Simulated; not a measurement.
# GeS2: the cost of one run

Method: DFT PBE+D3(BJ), scalar-relativistic, plane waves, PAW.

1 further run of the same task is left out (set aside as unsound or not needed). Runs told in other sessions of the task aren't counted.

## (1) The system as given

Symmetry: Pmm2, No. 25, orthorhombic system. Conventional cell: a = 3.475 Å, b = 3.476 Å, c = 40.980 Å, α = 90.00°, β = 90.00°, γ = 90.00°. Around Ge (site symmetry mm2) lie 4 S at 2.25 Å. S (site symmetry mm2) is surrounded by 2 Ge at 2.25 Å.

Structure file:

```cif
data_structure
_symmetry_space_group_name_H-M 'P 1'
_symmetry_Int_Tables_number 1
_cell_length_a 3.4746
_cell_length_b 3.4764
_cell_length_c 40.9799
_cell_angle_alpha 90.000
_cell_angle_beta 90.000
_cell_angle_gamma 90.000
_cell_volume 495.00
loop_
_atom_site_label
_atom_site_type_symbol
_atom_site_fract_x
_atom_site_fract_y
_atom_site_fract_z
_atom_site_occupancy
Ge1 Ge 0.00000 0.00000 0.20782 1
Ge2 Ge 0.50000 0.00000 0.35346 1
S1 S 0.00000 0.50000 0.17298 1
S2 S 0.50000 0.00000 0.24264 1
S3 S 0.50000 0.50000 0.31855 1
S4 S 0.00000 0.00000 0.38831 1
```

It is the end of an earlier relaxation with the same method, from a generated guess; it needn't be the stable form of this composition. At a tolerance of 0.02 Å it has layer group pmm2 (No. 23); it has 2.01 Å²/atom, an uncorrected energy of -0.27 eV/atom over the elements.

It is a sheet, periodic along a and b, with vacuum along c; volumes and pressures of the box carry no meaning, and space groups named for it are those of the box.

## (2) Electronic structure at the relaxed geometry

input.yaml

```yaml
crystal:
  lattice:
    - [3.47461, 0.0, 0.0]
    - [0.0, 3.476363, 0.0]
    - [0.0, 0.0, 40.979885]
  atoms:
    - { symbol: Ge, position: [0.0, 0.0, 0.207818] }
    - { symbol: Ge, position: [0.5, 0.0, 0.353457] }
    - { symbol: S, position: [0.0, 0.5, 0.172976] }
    - { symbol: S, position: [0.5, 0.0, 0.242643] }
    - { symbol: S, position: [0.5, 0.5, 0.318555] }
    - { symbol: S, position: [0.0, 0.0, 0.388305] }
  periodic: [true, true, false]
basis:
  ecutwfc: 420
kpoints:
  mp_grid: { grid: [8, 8, 1] }
  band_path:
    path:
      - [0.0, 0.0, 0.0]
      - [0.5, 0.0, 0.0]
      - [0.5, 0.5, 0.0]
      - [0.0, 0.5, 0.0]
      - [0.0, 0.0, 0.0]
    npoints: 14
hamiltonian:
  xc: pbe
  dispersion: d3bj
scf:
  occupations: { method: gaussian, width: 0.02 }
  n_extra_bands: 15
output:
  forces: true
  stress: true
  eigenvalues: true
  populations: true
  dos: { projected: true, de: 0.02, nscf_kmesh: { grid: [12, 12, 1] } }
  bader: true
  write_density: true
  write_potential: true
  elf: true
  volumetric_format: npy
```

Command:

```console
$ dft run input.yaml --threads 4 --pin off --max-ram 8192MiB --backend cpu --events-out ev --progress --plain --runs-dir out
```

What time and memory should one allow on 4 threads of Arm Neoverse V2, shared host?

About 70 s, with a peak of 1.3 GiB.
